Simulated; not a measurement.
# AlO3: a trial structure relaxed, part 3 of 3

Aim: relax AlO3 from this start, TiAl3 (D0_22) type (I4/mmm, No. 139), and see where it ends.

DFT r2SCAN, scalar-relativistic, plane waves, PAW. Earlier steps stand in the parts before.

**4. The relaxation**

Input file input.yaml:

```yaml
crystal:
  lattice:
    - [-1.3394887373, 1.3394887373, 4.4825463492]
    - [1.3394887373, -1.3394887373, 4.4825463492]
    - [1.3394887373, 1.3394887373, -4.4825463492]
  atoms:
    - { symbol: Al, position: [0.0, 0.0, 0.0] }
    - { symbol: O, position: [0.5, 0.5, 0.0] }
    - { symbol: O, position: [0.25, 0.75, 0.5] }
    - { symbol: O, position: [0.75, 0.25, 0.5] }
basis:
  ecutwfc: 500
kpoints:
  mp_grid: { grid: [24, 24, 24] }
hamiltonian:
  xc: r2scan
scf:
  occupations: { method: gaussian, width: 0.1 }
output:
  forces: true
  stress: true
  eigenvalues: true
relax:
  adjacent_minimum: "off"
  f_tol: 0.01
  max_steps: 80
  cell: { stress_tol: 0.05 }
```

Run with:

```
> dft run input.yaml --threads 1 --pin off --max-ram 2560MiB --backend cpu --events-out ev --progress --plain --runs-dir out
```

Output:

```text
Warning: RAYON_NUM_THREADS=1 ignored (pool sized by the plan → 1); use --threads N
basis.fft_grid_basis auto: the FFT boxes are laid along the combinations [[1, 0, 1], [0, 1, 1], [0, 0, 1]] of the cell's own vectors, 2.679, 2.679 and 4.866 Å long. The dense box has 20×20×36 points. Along the cell's own vectors, as sized, it would have 36×36×36, 3.24 times as many. Of the 16 symmetry operations that the crystal satisfies within crystal.symmetry.tolerance (time reversal apart; of a slab, those that keep its plane) the dense box along the cell's own vectors carries 16, and the one as laid loses 12 of those. basis.fft_grid_basis: typed keeps the cell's own vectors: state it where this run's energies or levels are differenced outside the engine with another run's, or held beside a run that keeps those vectors.
Engine: dft, x86_64-unknown-linux-gnu
Pseudopotentials: kind: paw
Pseudopotential: Al, paw, valence charge 3, recommended cutoff 500 eV (meta_gga), Al.paw
Pseudopotential: O, paw, valence charge 6, recommended cutoff 500 eV (meta_gga), O.paw
Functional definition: r2SCAN
  parameter k0 = 0.174
  parameter k1 = 0.065
  parameter a1 = 4.9479
  exchange = r2scan_x(k0 = k0, k1 = k1, a1 = a1)
  correlation = r2scan_c
Crystal: 4 atoms, lattice volume = 32.171 Å³
Basis set: ecut = 500 eV, 805 PW (Γ), FFT grids on a1+a3, a2+a3, a3, exchange–correlation on 80×80×144 points (64 copies of the dense FFT grid, shifted against one another)
Bands: 15, of which v1, the nominal top of the filled ones, is band 11 counted from 1 (10 counted from 0)
Symmetry: 16 space group operations
Space group: I4/mmm (ITA 139), of the structure as read, at distance tolerance 3.2e-5 Å
k-points: 1063 of 13824
Non-local potential: Al, projectors of the file, l = 0: 2, l = 1: 2, l = 2: 1
Non-local potential: O, projectors of the file, l = 0: 2, l = 1: 2, l = 2: 1
PAW form: soft (Blöchl's): semilocal exchange-correlation on the pseudo side does not see the compensation charge
PAW frozen core: Al, regenerated for the run's functional (the file was generated under x = pbe(κ = 0.804, μ = 0.2195149727645171), c = pbe(β = 0.06672455060314922))
PAW frozen core: O, regenerated for the run's functional (the file was generated under x = pbe(κ = 0.804, μ = 0.2195149727645171), c = pbe(β = 0.06672455060314922))
PAW one-centre angular grid: Al, 302 points (default); XC on 160 Gauss nodes
PAW one-centre angular grid: O, 302 points (default); XC on 160 Gauss nodes
Initial density: superposition of atomic densities (neutral atoms: chi_scale 0, normalization atom), corrected by the library's trained network
Initial wavefunctions: pseudopotential atomic-orbital guess
Functional: x = r2scan, c = r2scan; τ floored in thin density (d = 2e-4 eV/Å³)
SCF iter   1: F=—  HF=-2240.995781 eV  |F-HF|=—  |Δ(HF+E_count)|=         —  Δρ=2.51e-2  dr2=1.49e-1  dr2_τ=1.69e-1  ethr=1.77e-3  ⟨swp⟩=5.2  Hψ=87449  notcnv=0
preconditioner: auto → Kerker (q_TF=auto, 2.541 Å⁻¹)  [metal: Δε(μ)=0.081 eV  Ē_g=15.215 eV  σ=0.100 eV  W_gap=0.43  n_scr=10 (ndim 8)  ℏωp=30.0 eV  f_vac=0.000  D(μ)=0.38/eV (n_scr^D=2)]
SCF iter   2: F=—  HF=-2241.081562 eV  |F-HF|=—  |Δ(HF+E_count)|=   8.58e-2  Δρ=1.35e-2  dr2=4.43e-2  dr2_τ=1.84e-3  ethr=7.08e-4  ⟨swp⟩=2.2  Hψ=37665  notcnv=0  defer=523
SCF iter   3: F=—  HF=-2241.069873 eV  |F-HF|=—  |Δ(HF+E_count)|=   1.17e-2  Δρ=3.53e-3  dr2=6.14e-3  dr2_τ=1.95e-4  ethr=2.11e-4  ⟨swp⟩=2.7  Hψ=25578  notcnv=0  defer=523
SCF iter   4: F=—  HF=-2241.068386 eV  |F-HF|=—  |Δ(HF+E_count)|=   1.49e-3  Δρ=1.22e-3  dr2=1.14e-3  dr2_τ=3.46e-5  ethr=2.92e-5  ⟨swp⟩=1.2  Hψ=23855  notcnv=0  defer=521
SCF iter   5: F=—  HF=-2241.068114 eV  |F-HF|=—  |Δ(HF+E_count)|=   2.72e-4  Δρ=6.63e-4  dr2=2.15e-4  dr2_τ=1.34e-5  ethr=5.43e-6  ⟨swp⟩=2.4  Hψ=26725  notcnv=0  defer=521
SCF iter   6: F=—  HF=-2241.068051 eV  |F-HF|=—  |Δ(HF+E_count)|=   6.25e-5  Δρ=1.97e-4  dr2=1.91e-5  dr2_τ=6.83e-7  ethr=1.03e-6  ⟨swp⟩=2.2  Hψ=24926  notcnv=0  defer=521
SCF iter   7: F=—  HF=-2241.068044 eV  |F-HF|=—  |Δ(HF+E_count)|=   6.59e-6  Δρ=4.68e-5  dr2=6.59e-7  dr2_τ=3.75e-8  ethr=9.09e-8  ⟨swp⟩=2.4  Hψ=25220  notcnv=0  defer=521
SCF iter   8: F=-2241.068045 eV  HF=-2241.068044 eV  |F-HF|=8.94e-9  |Δ(HF+E_count)|=   3.44e-8  Δρ=1.08e-5  dr2=2.66e-8  dr2_τ=2.19e-9  ethr=4.76e-10  ⟨swp⟩=7.1  Hψ=75829  notcnv=0
SCF 1 converged in 8 iterations: F = -2241.068045 eV  dr2 = 2.66e-8
relax step   1: F+E_penalty+E_count = -2241.06804450 eV  Δ(F+E_penalty+E_count) = +0.000e0 eV  max|allowed force component| = 8.674e-19 eV/Å  Δτ_max = 0.0000 Å  P = +0.217 GPa  Ω = 32.171 Å³  (8 SCF iters, dr2 threshold 1.00e-7 eV, accepted)
Crystal: 4 atoms, lattice volume = 32.182 Å³
Initial density: handed on by an earlier stage of this run
Initial wavefunctions: those handed on with the density
iter 1 solved again at ethr=9.18e-9 eV; its pass at ethr=3.10e-3 eV (dr2=1.93e-6 eV) is discarded
SCF iter   1: F=—  HF=-2241.068050 eV  |F-HF|=—  |Δ(HF+E_count)|=         —  Δρ=8.44e-5  dr2=1.64e-6  dr2_τ=3.10e-6  ethr=9.18e-9  ⟨swp⟩=2.0  Hψ=91132  notcnv=0
preconditioner: auto → Kerker (q_TF=auto, 2.541 Å⁻¹)  [metal: Δε(μ)=0.069 eV  Ē_g=15.159 eV  σ=0.100 eV  W_gap=0.37  n_scr=10 (ndim 8)  ℏωp=30.0 eV  f_vac=0.000  D(μ)=0.38/eV (n_scr^D=2)]
SCF iter   2: F=—  HF=-2241.068052 eV  |F-HF|=—  |Δ(HF+E_count)|=   2.16e-6  Δρ=3.41e-5  dr2=2.96e-7  dr2_τ=2.47e-8  ethr=7.82e-9  ⟨swp⟩=2.3  Hψ=27921  notcnv=0
SCF iter   3: F=-2241.068052 eV  HF=-2241.068052 eV  |F-HF|=7.19e-9  |Δ(HF+E_count)|=   5.85e-8  Δρ=9.64e-6  dr2=2.67e-8  dr2_τ=2.15e-9  ethr=1.22e-9  ⟨swp⟩=4.7  Hψ=62327  notcnv=0
SCF 2 converged in 3 iterations: F = -2241.068052 eV  dr2 = 2.67e-8
relax step   2: F+E_penalty+E_count = -2241.06805236 eV  Δ(F+E_penalty+E_count) = -7.852e-6 eV  max|allowed force component| = 3.686e-18 eV/Å  Δτ_max = 0.0000 Å  P = +0.114 GPa  Ω = 32.182 Å³  energy of the carried Pulay correction = -1.003e-5 eV  (3 SCF iters, dr2 threshold 2.56e-7 eV, accepted)
Crystal: 4 atoms, lattice volume = 32.200 Å³
iter 1 solved again at ethr=2.00e-8 eV; its pass at ethr=3.10e-3 eV (dr2=4.20e-6 eV) is discarded
SCF iter   1: F=—  HF=-2241.068042 eV  |F-HF|=—  |Δ(HF+E_count)|=         —  Δρ=1.06e-4  dr2=4.00e-6  dr2_τ=5.34e-6  ethr=2.00e-8  ⟨swp⟩=2.5  Hψ=90859  notcnv=0
preconditioner: auto → Kerker (q_TF=auto, 2.541 Å⁻¹)  [metal: Δε(μ)=0.070 eV  Ē_g=15.153 eV  σ=0.100 eV  W_gap=0.37  n_scr=10 (ndim 8)  ℏωp=30.0 eV  f_vac=0.000  D(μ)=0.38/eV (n_scr^D=2)]
SCF iter   2: F=—  HF=-2241.068046 eV  |F-HF|=—  |Δ(HF+E_count)|=   4.01e-6  Δρ=4.77e-5  dr2=1.06e-6  dr2_τ=5.34e-8  ethr=1.90e-8  ⟨swp⟩=2.4  Hψ=27039  notcnv=0
SCF iter   3: F=—  HF=-2241.068045 eV  |F-HF|=—  |Δ(HF+E_count)|=   2.39e-7  Δρ=1.95e-5  dr2=2.88e-7  dr2_τ=6.72e-9  ethr=5.07e-9  ⟨swp⟩=2.1  Hψ=23444  notcnv=0
SCF iter   4: F=-2241.068045 eV  HF=-2241.068045 eV  |F-HF|=3.94e-8  |Δ(HF+E_count)|=   8.60e-8  Δρ=8.65e-6  dr2=5.95e-8  dr2_τ=2.21e-9  ethr=3.12e-10  ⟨swp⟩=3.0  Hψ=57513  notcnv=0
SCF 3 converged in 4 iterations: F = -2241.068045 eV  dr2 = 5.95e-8
relax step   3: F+E_penalty+E_count = -2241.06804523 eV  Δ(F+E_penalty+E_count) = +7.130e-6 eV  max|allowed force component| = 1.518e-18 eV/Å  Δτ_max = 0.0000 Å  P = -0.013 GPa  Ω = 32.200 Å³  energy of the carried Pulay correction = -2.303e-5 eV  (4 SCF iters, dr2 threshold 6.54e-8 eV, accepted)
Initial wavefunctions: pseudopotential atomic-orbital guess (no wavefunctions were taken with the density)
iter 1 solved again at ethr=3.06e-8 eV; its pass at ethr=3.10e-3 eV (dr2=6.44e-6 eV) is discarded
SCF iter   1: F=—  HF=-2241.068054 eV  |F-HF|=—  |Δ(HF+E_count)|=         —  Δρ=8.96e-5  dr2=9.88e-8  dr2_τ=5.35e-9  ethr=3.06e-8  ⟨swp⟩=3.3  Hψ=131203  notcnv=0
preconditioner: auto → Kerker (q_TF=auto, 2.541 Å⁻¹)  [metal: Δε(μ)=0.070 eV  Ē_g=15.154 eV  σ=0.100 eV  W_gap=0.37  n_scr=10 (ndim 8)  ℏωp=30.0 eV  f_vac=0.000  D(μ)=0.38/eV (n_scr^D=2)]
SCF iter   2: F=—  HF=-2241.068064 eV  |F-HF|=—  |Δ(HF+E_count)|=   1.02e-5  Δρ=4.55e-5  dr2=4.79e-8  dr2_τ=4.31e-7  ethr=4.71e-10  ⟨swp⟩=2.0  Hψ=25961  notcnv=0
SCF iter   3: F=—  HF=-2241.068067 eV  |F-HF|=—  |Δ(HF+E_count)|=   2.77e-6  Δρ=3.72e-6  dr2=1.36e-8  dr2_τ=5.19e-10  ethr=2.28e-10  ⟨swp⟩=2.0  Hψ=26727  notcnv=0
SCF iter   4: F=—  HF=-2241.068067 eV  |F-HF|=—  |Δ(HF+E_count)|=   9.36e-9  Δρ=3.19e-6  dr2=2.85e-9  dr2_τ=1.12e-9  ethr=6.47e-11  ⟨swp⟩=2.6  Hψ=24880  notcnv=0
SCF iter   5: F=—  HF=-2241.068067 eV  |F-HF|=—  |Δ(HF+E_count)|=   4.63e-9  Δρ=6.52e-7  dr2=5.38e-11  dr2_τ=5.10e-11  ethr=1.36e-11  ⟨swp⟩=2.1  Hψ=25966  notcnv=0
SCF iter   6: F=-2241.068067 eV  HF=-2241.068067 eV  |F-HF|=1.00e-11  |Δ(HF+E_count)|=  3.14e-10  Δρ=1.74e-7  dr2=4.44e-12  dr2_τ=7.79e-13  ethr=1.00e-12  ⟨swp⟩=4.3  Hψ=52425  notcnv=0
SCF 4 converged in 6 iterations: F = -2241.068067 eV  dr2 = 4.44e-12
relax step   4: F+E_penalty+E_count = -2241.06806678 eV  Δ(F+E_penalty+E_count) = -2.155e-5 eV  max|allowed force component| = 1.084e-18 eV/Å  Δτ_max = 0.0000 Å  P = -0.015 GPa  Ω = 32.200 Å³  stress off target by 4.02e-2 GPa  SCF on the basis re-selected at this cell (its energy is not comparable with the rows above)  (6 SCF iters)
basis re-selected at this cell: Δ(F+E_penalty+E_count) = -2.155e-5 eV, ΔP = -0.002 GPa vs the last step (what re-selecting the basis moved, of the pressure what is left beyond the Pulay correction that the steps carried, after the strain that the cell walked since its last selection, with what the two solves' SCF thresholds leave and, on support functions, any second-order correction that the steps lacked; it is no measure of the basis error at this ecutwfc). This SCF's stress stands 4.02e-2 GPa from its target on what of the cell is left free (relax.cell.stress_tol is 5.00e-2 GPa) and its largest allowed force component is 1.08e-18 eV/Å (relax.f_tol is 1.00e-2 eV/Å): within both
SCF converged after 6 iterations
Free energy (F): -2241.068067 eV
Harris-Foulkes:  -2241.068067 eV  (|F-HF|=1.00e-11)
Internal energy: -2241.066151 eV  (E = F + TS)
E sigma→0 (E₀):  -2241.067109 eV
Entropy (-TS):   -0.001916 eV (-0.479 meV/atom)
Fermi energy:    9.675246 eV
--- Per-component energies (eV) ---
  E_band       = 5.466950
  E_kinetic    = 550.796078
  E_local      = -920.774912  (includes V_loc(G=0)·N_el)
  E_nonlocal   = 150.392372
  E_hartree    = 330.834488
  E_xc         = -256.777828
  E_vxc        = -348.963977  (∫ρ·V_xc dr)
  E_paw        = -949.448857  (= ΣΔE_a)
  E_vpaw       = -109.642948  (= ΣTr[D̂ρ^β])
  E_aug_tail   = 0.002606  (compensation charges beyond the density's cutoff)
  E_vtau       = 21.988752  (kinetic-family band-sum trace: ∫τ·v_τ [+ j·A + Jᵃ·Aᵃ] dr)
  E_ewald      = -1145.934166
  E_core_change = -0.155931  (= ΣΔE_core)
  E_smearing   = -0.001916  (= −TS)
  E_closure    = -0.000000  (closes the sum)
  Σ components = -2241.068067   (vs F -2241.068067, Δ=0.00e0)
--- Forces (eV/Å), atoms counted from 1 ---
  atom   1  Al     0.00000000    -0.00000000     0.00000000
  atom   2  O     -0.00000000     0.00000000    -0.00000000
  atom   3  O     -0.00000000    -0.00000000     0.00000000
  atom   4  O     -0.00000000     0.00000000     0.00000000
  max |Σ_I F_I| component: 2.60e-18 eV/Å
--- Stress (GPa, compression-positive) ---
       -0.002399       0.000000       0.000000
        0.000000      -0.002399      -0.000000
        0.000000       0.000000      -0.040194
  P = ⅓ Tr σ = -0.0150 GPa (-0.150 kbar)
--- Band table (eV; the first three rows and the last of 1063) ---
  k-point 0: bands = ["-14.2830", "-12.4049", "-4.9917", "0.5974", "4.0394", "4.0394", "4.1718", "4.1718", "7.1848", "8.9521", "11.5391", "12.3201", "12.3201", "18.1193", "19.1610"]
  k-point 1: bands = ["-14.2366", "-12.3700", "-5.1099", "0.6498", "3.9030", "3.9358", "4.0957", "4.3627", "7.1953", "8.9330", "11.6814", "12.1362", "12.3402", "18.2628", "19.1256"]
  k-point 2: bands = ["-14.0991", "-12.2662", "-5.4336", "0.8059", "3.5380", "3.6478", "3.8794", "4.9020", "7.2234", "8.8690", "11.4085", "12.2675", "12.3991", "18.6748", "19.0234"]
  k-point 1062: bands = ["-13.5316", "-13.3614", "-4.9992", "2.9320", "3.5724", "3.5724", "3.9584", "4.7026", "4.7026", "9.1365", "12.3199", "12.3199", "13.4653", "17.2478", "17.4979"]
--- Relaxed structure (3 steps of the walk, 3 accepted, 1 SCFs on fresh bases) ---
  F+E_penalty+E_count = -2241.06806678 eV   max|allowed force component| = 1.084e-18 eV/Å   (the final SCF, on the basis selected at the relaxed cell)
  cell:  # Å, volume = 32.1998 Å³
    - [-1.3399962019955753, 1.3399962019955753, 4.483182933889154]
    - [1.3399962019955753, -1.3399962019955753, 4.483182933889154]
    - [1.3399962019955753, 1.3399962019955753, -4.483182933889154]
  atoms:
    - { symbol: Al, position: [1.6783237158507683e-37, 5.784276643021834e-36, 5.6164442714367566e-36] }
    - { symbol: O, position: [0.49999999999999994, 0.49999999999999994, 1.1556996405288092e-35] }
    - { symbol: O, position: [0.24999999999999997, 0.7499999999999999, 0.49999999999999994] }
    - { symbol: O, position: [0.7499999999999999, 0.24999999999999997, 0.49999999999999994] }
```

Wall time 1.7 min (1 thread of Intel Xeon 6975P-C (Granite Rapids), shared host); peak memory 0.93 GiB.

The steps of the relaxation:

```csv
step,energy from step 1 (eV/cell),largest force component (eV/Å),pressure (GPa),volume (Å³)
1,0.0000,0.0000,0.22,32.17
2,0.0000,0.0000,0.11,32.18
3,0.0000,0.0000,-0.01,32.20
4,0.0000,0.0000,-0.01,32.20
```

Step 1 is the start. Step 4 repeats the geometry before it on a plane-wave basis chosen anew for that cell, so its energy need not be comparable with the rows above.

Lengths and angles in the start's conventional setting:

|  | before | after | change |
| --- | --- | --- | --- |
| a (Å) | 2.679 | 2.680 | 0.0 % |
| b (Å) | 2.679 | 2.680 | 0.0 % |
| c (Å) | 8.965 | 8.966 | 0.0 % |
| volume (Å³/atom) | 8.04 | 8.05 | +0.1 % |
| shortest distance (Å) | 1.894 | 1.895 | 0.0 % |
| space group (0.01 Å) | I4/mmm | I4/mmm | same |

The run keeps the 16 symmetry operations of the start, so it could not have lowered the symmetry.

**5. Results**

This closing draws on all 3 parts. Changes of volume or cell count from the first structure of part 1.

Formation energies count from the elements, computed with the same settings in runs not shown here.

| quantity | value |
| --- | --- |
| cell (conventional) | a = 2.680 Å, b = 2.680 Å, c = 8.966 Å, α = 90.00°, β = 90.00°, γ = 90.00° |
| space group | I4/mmm (No. 139) |
| volume | 8.05 Å³/atom |
| gap on the mesh | none (metal) |
| formation energy from the elements | -0.676 eV/atom |

**Reading.** The space group stayed I4/mmm, and from the first guess the volume went from 9.46 to 8.05 Å³/atom. With -0.68 eV/atom it lies under the elements, which doesn't yet make it stable against other compounds of them. A spin-polarised run here lost its starting moments, which speaks against magnetism, though one start doesn't rule it out.
